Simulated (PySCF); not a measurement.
# KLi⁻: basis, grid and Hamiltonian, part 2 of 2

PySCF 2.14.0; each run moves one setting of the base script, with the edits that it forces. The steps go on from the part before.

## Step 6: Spin-free X2C on

Edit 4 changes spin-free X2C: off → on.

Input file input.py:

```python
from pyscf import gto, scf, cc

mol = gto.M(
    atom='K 0 0 0; Li 0 0 2.997',
    basis='sto-3g',
    charge=-1,
    spin=1,
    verbose=4,
)
mf = scf.UHF(mol)
mf = mf.sfx2c1e()
mf.kernel()
mycc = cc.CCSD(mf)
mycc.kernel()
mycc.ccsd_t()
mf.dip_moment()
print('orbital energies (hartree):', [e[max(0, n-3):n+3].round(4) for e, n in zip(mf.mo_energy, mol.nelec)])
```

On the command line:

```sh
$ OMP_NUM_THREADS=1 python input.py
```

The log of the run:

```text
[... 20 set-up lines left out, the same as in an earlier log ...]
******** <class 'pyscf.x2c.sfx2c1e.sfX2C1eUHF'> ********
method = sfX2C1eUHF
[... 14 set-up lines left out, the same as in an earlier log ...]
******** <class 'pyscf.x2c.sfx2c1e.SpinFreeX2CHelper'> ********
approx = 1e
xuncontract = 1
[... 1 set-up line left out, the same as in an earlier log ...]
init E= -601.865060002708
[... the frontier-level lines of each cycle are left out ...]

cycle= 1 E= -602.167777824539  delta_E= -0.303  |g|= 0.0693  |ddm|= 1.28
cycle= 2 E= -602.181827070624  delta_E= -0.014  |g|= 0.0307  |ddm|= 0.32
cycle= 3 E= -602.187019589304  delta_E= -0.00519  |g|= 0.0204  |ddm|= 0.188
cycle= 4 E= -602.190883846351  delta_E= -0.00386  |g|= 0.00644  |ddm|= 0.258
cycle= 5 E= -602.191188984785  delta_E= -0.000305  |g|= 0.000813  |ddm|= 0.0871
cycle= 6 E= -602.191190930699  delta_E= -1.95e-06  |g|= 0.000216  |ddm|= 0.00531
cycle= 7 E= -602.191191215489  delta_E= -2.85e-07  |g|= 0.000109  |ddm|= 0.00207
cycle= 8 E= -602.191191316318  delta_E= -1.01e-07  |g|= 4.65e-05  |ddm|= 0.00155
cycle= 9 E= -602.191191336977  delta_E= -2.07e-08  |g|= 1.74e-05  |ddm|= 0.000685
cycle= 10 E= -602.191191339493  delta_E= -2.52e-09  |g|= 4.16e-06  |ddm|= 0.000316
cycle= 11 E= -602.191191339601  delta_E= -1.08e-10  |g|= 1.18e-06  |ddm|= 6.6e-05
Extra cycle  E= -602.191191339605  delta_E= -4.66e-12  |g|= 7.3e-07  |ddm|= 4.9e-06
converged SCF energy = -602.191191339605  <S^2> = 1.0004726  2S+1 = 2.2364906

******** <class 'pyscf.cc.uccsd.UCCSD'> ********
CC2 = 0
CCSD nocc = (np.int64(12), np.int64(11)), nmo = (18, 18)
max_cycle = 50
direct = 0
conv_tol = 1e-07
conv_tol_normt = 1e-06
diis_space = 6
diis_start_cycle = 0
diis_start_energy_diff = 1e+09
Init t2, MP2 energy = -0.0263765245675857
Init E_corr(UCCSD) = -0.0263765245689322
cycle = 1  E_corr(UCCSD) = -0.033558279461726  dE = -0.00718175489  norm(t1,t2) = 0.0796934
cycle = 2  E_corr(UCCSD) = -0.0376625680050799  dE = -0.00410428854  norm(t1,t2) = 0.0562698
cycle = 3  E_corr(UCCSD) = -0.0454229696921232  dE = -0.00776040169  norm(t1,t2) = 0.0428995
cycle = 4  E_corr(UCCSD) = -0.045899430569261  dE = -0.000476460877  norm(t1,t2) = 0.0174633
cycle = 5  E_corr(UCCSD) = -0.0472247111338965  dE = -0.00132528056  norm(t1,t2) = 0.00713531
cycle = 6  E_corr(UCCSD) = -0.0468837982651962  dE = 0.000340912869  norm(t1,t2) = 0.00365874
cycle = 7  E_corr(UCCSD) = -0.0469556356043339  dE = -7.18373391e-05  norm(t1,t2) = 0.00208285
cycle = 8  E_corr(UCCSD) = -0.047041503610574  dE = -8.58680062e-05  norm(t1,t2) = 0.00141498
cycle = 9  E_corr(UCCSD) = -0.047084412108633  dE = -4.29084981e-05  norm(t1,t2) = 0.000816906
cycle = 10  E_corr(UCCSD) = -0.0470816326623802  dE = 2.77944625e-06  norm(t1,t2) = 0.000255834
cycle = 11  E_corr(UCCSD) = -0.0470850880976033  dE = -3.45543522e-06  norm(t1,t2) = 0.000103469
cycle = 12  E_corr(UCCSD) = -0.0470853657125088  dE = -2.77614906e-07  norm(t1,t2) = 2.52971e-05
cycle = 13  E_corr(UCCSD) = -0.0470849399879788  dE = 4.2572453e-07  norm(t1,t2) = 1.27883e-05
cycle = 14  E_corr(UCCSD) = -0.047084486596996  dE = 4.53390983e-07  norm(t1,t2) = 5.3959e-06
cycle = 15  E_corr(UCCSD) = -0.0470842998386894  dE = 1.86758307e-07  norm(t1,t2) = 2.24695e-06
cycle = 16  E_corr(UCCSD) = -0.0470842817215213  dE = 1.81171681e-08  norm(t1,t2) = 1.01913e-06
cycle = 17  E_corr(UCCSD) = -0.0470842925295193  dE = -1.0807998e-08  norm(t1,t2) = 5.43876e-07
UCCSD converged
E(UCCSD) = -602.2382756321349  E_corr = -0.04708429252951931
UCCSD(T) correction = -0.000848430340143233
Dipole moment(X, Y, Z, Debye):  0.00000, -0.00000, -11.79923
orbital energies (hartree): [array([-0.6682,  0.0479,  0.1064,  0.3805,  0.3805,  0.4246]), array([-0.6676, -0.6663,  0.0701,  0.3682,  0.3916,  0.3916])]
```

Run time: 0.65 s. Hardware: 1 thread of Intel Xeon 6975P-C, shared host.

Result: E(SCF) = -602.191191 Eh (-51.3240 eV from the base), 11 cycles, E(CCSD) − E(SCF) = -0.04708 Eh, (T) = -0.00085 Eh, ⟨S²⟩ = 1.000.

## Step 7: 6-31g*

Edit 5 changes basis set: sto-3g → 6-31g*.

Input file input.py:

```python
from pyscf import gto, scf, cc

mol = gto.M(
    atom='K 0 0 0; Li 0 0 2.997',
    basis='6-31g*',
    charge=-1,
    spin=1,
    verbose=4,
)
mf = scf.UHF(mol)
mf.kernel()
mycc = cc.CCSD(mf)
mycc.kernel()
mycc.ccsd_t()
mf.dip_moment()
print('orbital energies (hartree):', [e[max(0, n-3):n+3].round(4) for e, n in zip(mf.mo_energy, mol.nelec)])
```

On the command line:

```sh
$ OMP_NUM_THREADS=1 python input.py
```

The log of the run:

```text
[... 14 set-up lines left out, the same as in an earlier log ...]
number of shells = 16
number of NR pGTOs = 102
number of NR cGTOs = 36
basis = 6-31g*
[... 18 set-up lines left out, the same as in an earlier log ...]
init E= -606.495379973885
[... the frontier-level lines of each cycle are left out ...]

cycle= 1 E= -606.536196985251  delta_E= -0.0408  |g|= 0.0389  |ddm|= 0.815
cycle= 2 E= -606.544513848651  delta_E= -0.00832  |g|= 0.0185  |ddm|= 0.412
cycle= 3 E= -606.546986672609  delta_E= -0.00247  |g|= 0.0113  |ddm|= 0.217
cycle= 4 E= -606.548520203054  delta_E= -0.00153  |g|= 0.00639  |ddm|= 0.221
cycle= 5 E= -606.549107451873  delta_E= -0.000587  |g|= 0.00499  |ddm|= 0.112
cycle= 6 E= -606.549729618462  delta_E= -0.000622  |g|= 0.00344  |ddm|= 0.112
cycle= 7 E= -606.550099759087  delta_E= -0.00037  |g|= 0.00081  |ddm|= 0.143
cycle= 8 E= -606.550095278728  delta_E= 4.48e-06  |g|= 0.000717  |ddm|= 0.0279
cycle= 9 E= -606.550107035899  delta_E= -1.18e-05  |g|= 0.000231  |ddm|= 0.0211
cycle= 10 E= -606.550106967359  delta_E= 6.85e-08  |g|= 0.000215  |ddm|= 0.00905
cycle= 11 E= -606.550107896054  delta_E= -9.29e-07  |g|= 4.01e-05  |ddm|= 0.00562
cycle= 12 E= -606.550107912876  delta_E= -1.68e-08  |g|= 2.26e-05  |ddm|= 0.00124
cycle= 13 E= -606.550107921502  delta_E= -8.63e-09  |g|= 6.39e-06  |ddm|= 0.000701
cycle= 14 E= -606.55010792209  delta_E= -5.88e-10  |g|= 1.63e-06  |ddm|= 0.000276
Extra cycle  E= -606.550107922108  delta_E= -1.84e-11  |g|= 9.83e-07  |ddm|= 3.01e-05
converged SCF energy = -606.550107922108  <S^2> = 1.0547674  2S+1 = 2.2845283

******** <class 'pyscf.cc.uccsd.UCCSD'> ********
CC2 = 0
CCSD nocc = (np.int64(12), np.int64(11)), nmo = (36, 36)
max_cycle = 50
direct = 0
conv_tol = 1e-07
conv_tol_normt = 1e-06
diis_space = 6
diis_start_cycle = 0
diis_start_energy_diff = 1e+09
Init t2, MP2 energy = -0.0284731345479081
Init E_corr(UCCSD) = -0.0284731345520988
cycle = 1  E_corr(UCCSD) = -0.0350839162424931  dE = -0.00661078169  norm(t1,t2) = 0.0902913
cycle = 2  E_corr(UCCSD) = -0.0383400714162659  dE = -0.00325615517  norm(t1,t2) = 0.0647493
cycle = 3  E_corr(UCCSD) = -0.0445800286519372  dE = -0.00623995724  norm(t1,t2) = 0.0494677
cycle = 4  E_corr(UCCSD) = -0.0445977049310672  dE = -1.76762791e-05  norm(t1,t2) = 0.0208674
cycle = 5  E_corr(UCCSD) = -0.0458446423438669  dE = -0.00124693741  norm(t1,t2) = 0.0104645
cycle = 6  E_corr(UCCSD) = -0.0458892639134059  dE = -4.46215695e-05  norm(t1,t2) = 0.00547703
cycle = 7  E_corr(UCCSD) = -0.0458306615918023  dE = 5.86023216e-05  norm(t1,t2) = 0.00238787
cycle = 8  E_corr(UCCSD) = -0.0459623245148185  dE = -0.000131662923  norm(t1,t2) = 0.00135757
cycle = 9  E_corr(UCCSD) = -0.0459544014249486  dE = 7.92308987e-06  norm(t1,t2) = 0.000805181
cycle = 10  E_corr(UCCSD) = -0.0459564196643971  dE = -2.01823945e-06  norm(t1,t2) = 0.000489107
cycle = 11  E_corr(UCCSD) = -0.0459520897276221  dE = 4.32993678e-06  norm(t1,t2) = 0.000255989
cycle = 12  E_corr(UCCSD) = -0.0459544850766818  dE = -2.39534906e-06  norm(t1,t2) = 0.00012262
cycle = 13  E_corr(UCCSD) = -0.04595493392643  dE = -4.48849748e-07  norm(t1,t2) = 4.25962e-05
cycle = 14  E_corr(UCCSD) = -0.0459549760916259  dE = -4.2165196e-08  norm(t1,t2) = 2.25113e-05
cycle = 15  E_corr(UCCSD) = -0.0459548696983958  dE = 1.0639323e-07  norm(t1,t2) = 1.04341e-05
cycle = 16  E_corr(UCCSD) = -0.0459547892951028  dE = 8.0403293e-08  norm(t1,t2) = 4.55187e-06
cycle = 17  E_corr(UCCSD) = -0.0459547538553039  dE = 3.54397989e-08  norm(t1,t2) = 1.84865e-06
cycle = 18  E_corr(UCCSD) = -0.0459547475459174  dE = 6.30938655e-09  norm(t1,t2) = 7.44935e-07
UCCSD converged
E(UCCSD) = -606.5960626696542  E_corr = -0.04595474754591735
UCCSD(T) correction = -0.000834375260963544

WARN: System has nonzero charge -1; the dipole moment is origin-dependent.
Location of origin: [0. 0. 0.]

Dipole moment(X, Y, Z, Debye): -0.00000, -0.00000, -2.67024
orbital energies (hartree): [array([-0.825 , -0.0535, -0.0156,  0.1092,  0.1092,  0.1413]), array([-0.826 , -0.826 , -0.061 ,  0.1196,  0.1196,  0.1299])]
```

It took 3 s on 1 thread of Intel Xeon 6975P-C, shared host.

This run: E(SCF) = -606.550108 Eh, 14 cycles, E(CCSD) − E(SCF) = -0.04595 Eh, (T) = -0.00083 Eh, ⟨S²⟩ = 1.055.

⟨S²⟩ = 1.05 against 0.75 for a pure state: the determinant is spin-contaminated.

## Step 8: Comparison

This closing draws on all 2 parts.

```csv
run,E(SCF) (hartree),from base (eV),cycles,"gap, α spin (eV)",functions,after the SCF
base,-600.305070,0,11,7.43,18,CCSD(T) correlation -1.315 eV
def2-svpd,-606.505201,-168.7142,14,3.43,39,CCSD(T) correlation -2.355 eV
def2-tzvpp,-606.584022,-170.8590,14,4.89,52,CCSD(T) correlation -6.706 eV
Cartesian functions on,-600.305070,0.0000,11,7.43,18,CCSD(T) correlation -1.315 eV
spin-free X2C on,-602.191191,-51.3240,11,7.46,18,CCSD(T) correlation -1.304 eV
6-31g*,-606.550108,-169.9361,14,3.40,36,CCSD(T) correlation -1.273 eV
```

Wall time on 1 thread of Intel Xeon 6975P-C, shared host, start-up included: base 0.71 s; def2-svpd 4.3 s; def2-tzvpp 12 s; Cartesian functions on 0.61 s; spin-free X2C on 0.65 s; 6-31g* 3 s.

**Reading.** With Cartesian functions on the SCF ends at the base energy. The basis has no d shells, so the Cartesian switch can't act. Of the runs whose energies can be compared, “def2-tzvpp” moves the SCF energy most (-170.859 eV). def2-svpd (39 functions) gives an energy 168.71 eV lower than sto-3g (18). def2-tzvpp (52 functions) gives an energy 170.86 eV lower than sto-3g (18). Scalar relativity lowers the total energy by 51.32 eV, nearly all of it in the inner shells; a basis contracted without relativity catches only part of it. 6-31g* (36 functions) gives an energy 169.94 eV lower than sto-3g (18).
